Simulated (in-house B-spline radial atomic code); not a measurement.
# Pa⁶³⁺: excited configurations

Wanted: excitation energies of Pa⁶³⁺ as differences of total energies (ΔSCF).

Method: Dirac-Hartree-Fock, average of configuration, Fermi nucleus, basis-set limit. Code: in-house B-spline radial atomic code version 1.

**1. The system**

```
element       : protactinium (Z = 91)
charge        : +63
electrons     : 28
configuration : [Ar] 3d10
Hamiltonian   : Dirac-Coulomb
nucleus       : Fermi, rms radius 5.700 fm
```

The outer shells:

[Ar] 3d10
```
[Ar] core
3d [↑↓][↑↓][↑↓][↑↓][↑↓]
```

Input settings:

```ini
Z = 91
electrons = 28.0
configuration = [Ar] 3d10
hamiltonian = dirac
method = hf
spin_polarised = False
nucleus = fermi
rms_radius = 5.699522479557397
mass_number = 231
atomic_mass = 231.0358825
speed_of_light = 137.035999084
```

From the earlier run of the reference: total energy -23783.356081 hartree. Levels, eight at most:

```
orbital  occupation  energy (eV)  <r> (bohr)
  2s1/2           2     -25195.6     0.05733
  2p1/2           2     -24424.0     0.04653
  2p3/2           4     -20771.5     0.05651
  3s1/2           2     -9115.57      0.1465
  3p1/2           2     -8777.36      0.1375
  3p3/2           4     -7887.57      0.1538
  3d3/2           4     -7374.91      0.1325
  3d5/2           6     -7191.60      0.1374
```

**2. [Ar] 3d9 5d1**

The settings differ from step 1 so:

```diff
@@ -2,3 +2,3 @@
 electrons = 28.0
-configuration = [Ar] 3d10
+configuration = [Ar] 3d9 5d1
 hamiltonian = dirac
```

Results of the run (chosen fields of its result record, rounded):

```text
status: converged
scf [iteration, energy, orbital gradient]:
  - [1, -23503.7714261, 9.64]
  - [2, -23604.112413, 1.06]
  - [3, -23605.1300781, 0.469]
  - [4, -23605.3325241, 0.208]
  - [5, -23605.3818362, 0.0231]
  - [6, -23605.3824621, 7.91e-05]
  - [7, -23605.3824621, 5.98e-07]
energy [hartree]: {"total": -23605.3824621, "kinetic": 29284.6319425, "nuclear": -56086.5625838, "coulomb": 3494.60864225, "exact_exchange": -298.060463098}
breit [hartree]: {"gaunt": 36.86737, "retardation": -3.706302, "frequency_dependence": -0.9165705}
qed [hartree]: {"self_energy": 31.92928, "uehling": -7.854646, "wichmann_kroll": 0.4128799}
recoil [hartree]: 0.03476276
total_with_corrections [hartree]: -23548.6156892
orbitals [hartree, bohr; first row names the columns]:
  - ["name", "occ", "eps", "<r>"]
  - ["1s1/2", 2.0, -4320.8671, 0.013876]
  - ["2s1/2", 2.0, -930.91753, 0.0573]
  - ["2p1/2", 2.0, -902.63046, 0.04651]
  - ["2p3/2", 4.0, -768.3099, 0.056467]
  - ["3s1/2", 2.0, -338.37722, 0.146]
  - ["3p1/2", 2.0, -326.04061, 0.137]
  - ["3p3/2", 4.0, -293.07515, 0.15322]
  - ["3d3/2", 3.6, -274.83951, 0.13178]
  - ["3d5/2", 5.4, -268.02663, 0.13664]
  - ["5d3/2", 0.4, -89.571961, 0.48927]
  - ["5d5/2", 0.6, -88.389048, 0.49663]
sum_r [bohr^k]: {"-1": 616.4663, "1": 3.346059, "2": 0.6975279}
energy_minus_base [hartree]: 177.973619
energy_minus_base_with_corrections [hartree]: 177.720201
```

Wall time 0.45 s (1 thread, shared host).

energy_minus_base is the energy less that of the reference run.

**3. Configuration [Ne] 3s2 3p5 3d10 6p1**

The settings differ from step 2 so:

```diff
@@ -2,3 +2,3 @@
 electrons = 28.0
-configuration = [Ar] 3d9 5d1
+configuration = [Ne] 3s2 3p5 3d10 6p1
 hamiltonian = dirac
```

Results of the run:

```text
status: converged
scf [iteration, energy, orbital gradient]:
  - [1, -23441.4684669, 12.5]
  - [2, -23545.7528339, 1.17]
  - [3, -23546.7590084, 0.52]
  - [4, -23546.9598378, 0.231]
  - [5, -23547.0090584, 0.0271]
  - [6, -23547.0096578, 0.000126]
  - [7, -23547.0096578, 1.63e-06]
  - [8, -23547.0096578, 2.68e-08]
energy [hartree]: {"total": -23547.0096578, "kinetic": 29187.8391015, "nuclear": -55918.1125876, "coulomb": 3479.93037375, "exact_exchange": -296.666545418}
breit [hartree]: {"gaunt": 36.57315, "retardation": -3.663672, "frequency_dependence": -0.8944365}
qed [hartree]: {"self_energy": 31.86542, "uehling": -7.848581, "wichmann_kroll": 0.4124656}
recoil [hartree]: 0.03468414
total_with_corrections [hartree]: -23490.5306248
orbitals [hartree, bohr; first row names the columns]:
  - ["name", "occ", "eps", "<r>"]
  - ["1s1/2", 2.0, -4322.3352, 0.013874]
  - ["2s1/2", 2.0, -931.41517, 0.057289]
  - ["2p1/2", 2.0, -903.22121, 0.046534]
  - ["2p3/2", 4.0, -768.79135, 0.056509]
  - ["3s1/2", 2.0, -338.51469, 0.14604]
  - ["3p1/2", 1.6667, -326.618, 0.13698]
  - ["3p3/2", 3.3333, -293.70426, 0.15316]
  - ["3d3/2", 4.0, -275.06821, 0.13185]
  - ["3d5/2", 6.0, -268.27621, 0.13671]
  - ["6p1/2", 0.33333, -66.332602, 0.70851]
  - ["6p3/2", 0.66667, -63.284009, 0.74344]
sum_r [bohr^k]: {"-1": 614.6151, "1": 3.571838, "2": 1.017669}
energy_minus_base [hartree]: 236.346423
energy_minus_base_with_corrections [hartree]: 235.805266
```

Wall time 0.5 s (1 thread, shared host).

**4. [Ar] 3d9 5g1**

The settings differ from step 3 so:

```diff
@@ -2,3 +2,3 @@
 electrons = 28.0
-configuration = [Ne] 3s2 3p5 3d10 6p1
+configuration = [Ar] 3d9 5g1
 hamiltonian = dirac
```

Results of the run:

```text
status: converged
scf [iteration, energy, orbital gradient]:
  - [1, -23496.8762144, 9.54]
  - [2, -23597.8386785, 0.971]
  - [3, -23598.7338645, 0.431]
  - [4, -23598.9142645, 0.193]
  - [5, -23598.9591038, 0.0204]
  - [6, -23598.9596016, 7.66e-05]
  - [7, -23598.9596016, 1.25e-06]
  - [8, -23598.9596016, 2.63e-08]
energy [hartree]: {"total": -23598.9596016, "kinetic": 29276.6542644, "nuclear": -56073.2604379, "coulomb": 3495.32875638, "exact_exchange": -297.682184593}
breit [hartree]: {"gaunt": 36.81322, "retardation": -3.695222, "frequency_dependence": -0.9165294}
qed [hartree]: {"self_energy": 31.92975, "uehling": -7.8551, "wichmann_kroll": 0.4129035}
recoil [hartree]: 0.03485408
total_with_corrections [hartree]: -23542.2357289
orbitals [hartree, bohr; first row names the columns]:
  - ["name", "occ", "eps", "<r>"]
  - ["1s1/2", 2.0, -4321.0223, 0.013876]
  - ["2s1/2", 2.0, -931.00275, 0.057295]
  - ["2p1/2", 2.0, -902.73731, 0.046506]
  - ["2p3/2", 4.0, -768.3938, 0.05646]
  - ["3s1/2", 2.0, -338.24019, 0.14594]
  - ["3p1/2", 2.0, -325.92339, 0.13694]
  - ["3p3/2", 4.0, -292.92513, 0.15315]
  - ["3d3/2", 3.6, -274.73275, 0.13171]
  - ["3d5/2", 5.4, -267.90925, 0.13658]
  - ["5g7/2", 0.44444, -82.538781, 0.42321]
  - ["5g9/2", 0.55556, -82.356531, 0.42483]
sum_r [bohr^k]: {"-1": 616.3201, "1": 3.275354, "2": 0.6169729}
energy_minus_base [hartree]: 184.396479
energy_minus_base_with_corrections [hartree]: 184.100162
```

Wall time 0.66 s (1 thread, shared host).

Radial density 4πr²n(r) and radial functions P(r) = rR(r):

```csv
r (bohr),4πr²n,3d5/2,5g9/2
0.00119,26.85,0.0001,0.0000
0.00173,42.71,0.0003,0.0000
0.00252,65.02,0.0008,0.0000
0.00367,92.64,0.0024,0.0000
0.00534,120.2,0.0068,0.0000
0.00777,137.4,0.0191,0.0000
0.0113,135.2,0.0516,0.0000
0.0165,121.7,0.1344,0.0000
0.0240,127.8,0.3250,0.0003
0.0349,160.1,0.7161,0.0014
0.0507,161.2,1.3833,0.0069
0.0739,124.2,2.2361,0.0314
0.107,134.4,2.7863,0.1216
0.156,114.8,2.4327,0.4003
0.228,32.29,1.2609,1.0115
0.331,4.627,0.3165,1.6931
0.482,2.474,0.0267,1.5704
0.702,0.3626,0.0005,0.6043
1.02,0.004236,0.0000,0.0655
1.49,1.052e-06,0.0000,0.0010
```

On the record's full grid the radial density has clear maxima near r = 0.0094, 0.042, 0.13 bohr.

**5. Configuration [Ne] 3s2 3p5 3d10 7d1**

The settings differ from step 4 so:

```diff
@@ -2,3 +2,3 @@
 electrons = 28.0
-configuration = [Ar] 3d9 5g1
+configuration = [Ne] 3s2 3p5 3d10 7d1
 hamiltonian = dirac
```

Results of the run:

```text
status: converged
scf [iteration, energy, orbital gradient]:
  - [1, -23421.2779777, 12.5]
  - [2, -23525.6336415, 1.17]
  - [3, -23526.7193974, 0.514]
  - [4, -23526.9346101, 0.227]
  - [5, -23526.9867926, 0.0277]
  - [6, -23526.987473, 0.000131]
  - [7, -23526.987473, 8.28e-07]
energy [hartree]: {"total": -23526.987473, "kinetic": 29163.544083, "nuclear": -55861.1301938, "coulomb": 3467.15748531, "exact_exchange": -296.558847576}
breit [hartree]: {"gaunt": 36.5322, "retardation": -3.657531, "frequency_dependence": -0.8920615}
qed [hartree]: {"self_energy": 31.85922, "uehling": -7.848009, "wichmann_kroll": 0.4124253}
recoil [hartree]: 0.03466324
total_with_corrections [hartree]: -23470.5465652
orbitals [hartree, bohr; first row names the columns]:
  - ["name", "occ", "eps", "<r>"]
  - ["1s1/2", 2.0, -4322.9231, 0.013874]
  - ["2s1/2", 2.0, -931.90826, 0.057287]
  - ["2p1/2", 2.0, -903.72648, 0.046532]
  - ["2p3/2", 4.0, -769.28248, 0.056508]
  - ["3s1/2", 2.0, -338.95524, 0.14603]
  - ["3p1/2", 1.6667, -327.05868, 0.13697]
  - ["3p3/2", 3.3333, -294.13934, 0.15316]
  - ["3d3/2", 4.0, -275.51567, 0.13183]
  - ["3d5/2", 6.0, -268.72168, 0.1367]
  - ["7d3/2", 0.4, -44.527744, 1.0309]
  - ["7d5/2", 0.6, -44.111116, 1.0412]
sum_r [bohr^k]: {"-1": 613.9889, "1": 3.876857, "2": 1.626125}
energy_minus_base [hartree]: 256.368608
energy_minus_base_with_corrections [hartree]: 255.789325
```

Wall time 0.47 s (1 thread, shared host).

**6. Configuration [Ne] 3s2 3p5 3d10 6d1**

The settings differ from step 5 so:

```diff
@@ -2,3 +2,3 @@
 electrons = 28.0
-configuration = [Ne] 3s2 3p5 3d10 7d1
+configuration = [Ne] 3s2 3p5 3d10 6d1
 hamiltonian = dirac
```

Results of the run:

```text
status: converged
scf [iteration, energy, orbital gradient]:
  - [1, -23437.9878591, 12.5]
  - [2, -23542.159219, 1.19]
  - [3, -23543.2813752, 0.523]
  - [4, -23543.5029941, 0.231]
  - [5, -23543.5564312, 0.0281]
  - [6, -23543.5571523, 0.00013]
  - [7, -23543.5571524, 7.16e-07]
energy [hartree]: {"total": -23543.5571523, "kinetic": 29180.5416972, "nuclear": -55907.3093895, "coulomb": 3479.87108016, "exact_exchange": -296.660540136}
breit [hartree]: {"gaunt": 36.54425, "retardation": -3.660033, "frequency_dependence": -0.8920487}
qed [hartree]: {"self_energy": 31.85907, "uehling": -7.847904, "wichmann_kroll": 0.4124198}
recoil [hartree]: 0.03468194
total_with_corrections [hartree]: -23487.1067071
orbitals [hartree, bohr; first row names the columns]:
  - ["name", "occ", "eps", "<r>"]
  - ["1s1/2", 2.0, -4322.4135, 0.013874]
  - ["2s1/2", 2.0, -931.41321, 0.057288]
  - ["2p1/2", 2.0, -903.22695, 0.046533]
  - ["2p3/2", 4.0, -768.78771, 0.056509]
  - ["3s1/2", 2.0, -338.5095, 0.14605]
  - ["3p1/2", 1.6667, -326.60829, 0.13699]
  - ["3p3/2", 3.3333, -293.69747, 0.15318]
  - ["3d3/2", 4.0, -275.06315, 0.13185]
  - ["3d5/2", 6.0, -268.27171, 0.13672]
  - ["6d3/2", 0.4, -61.250466, 0.73676]
  - ["6d5/2", 0.6, -60.579385, 0.74558]
sum_r [bohr^k]: {"-1": 614.4964, "1": 3.582182, "2": 1.038361}
energy_minus_base [hartree]: 239.798929
energy_minus_base_with_corrections [hartree]: 239.229183
```

It took 0.47 s on 1 thread, shared host.

**7. The excitation energies**

| net move | configuration | energy above the reference (eV) | with Breit, QED, recoil (eV) | largest <r> (bohr) |
| --- | --- | --- | --- | --- |
| 3d → 5d | [Ar] 3d9 5d1 | 4842.91 | 4836.01 | 0.497 |
| 3d → 5g | [Ar] 3d9 5g1 | 5017.68 | 5009.62 | 0.425 |
| 3p → 6p | [Ne] 3s2 3p5 3d10 6p1 | 6431.31 | 6416.59 | 0.743 |
| 3p → 6d | [Ne] 3s2 3p5 3d10 6d1 | 6525.26 | 6509.76 | 0.746 |
| 3p → 7d | [Ne] 3s2 3p5 3d10 7d1 | 6976.15 | 6960.38 | 1.04 |

Quantum defects of the promoted electron, δ = n − ζ/√(−2ε) with ζ = 64 and ε its orbital energy in hartree:

| promotion | δ |
| --- | --- |
| 3d → 5d | 0.199 |
| 3d → 5g | 0.016 |
| 3p → 6p | 0.356 |
| 3p → 6d | 0.198 |
| 3p → 7d | 0.199 |

What this shows: The lowest of them is 3d → 5d at 4842.91 eV and the highest 3p → 7d at 6976.15 eV. Of those tabulated, the defect is largest for 6p (0.36) and least for 5g (0.02); at this charge much of the defect is relativistic. Two partly filled shells share a symmetry and can mix in the average, which may lower the energy, for: 3d → 5d; 3p → 6p. These are averages over configurations, without correlation, not spectroscopic levels.
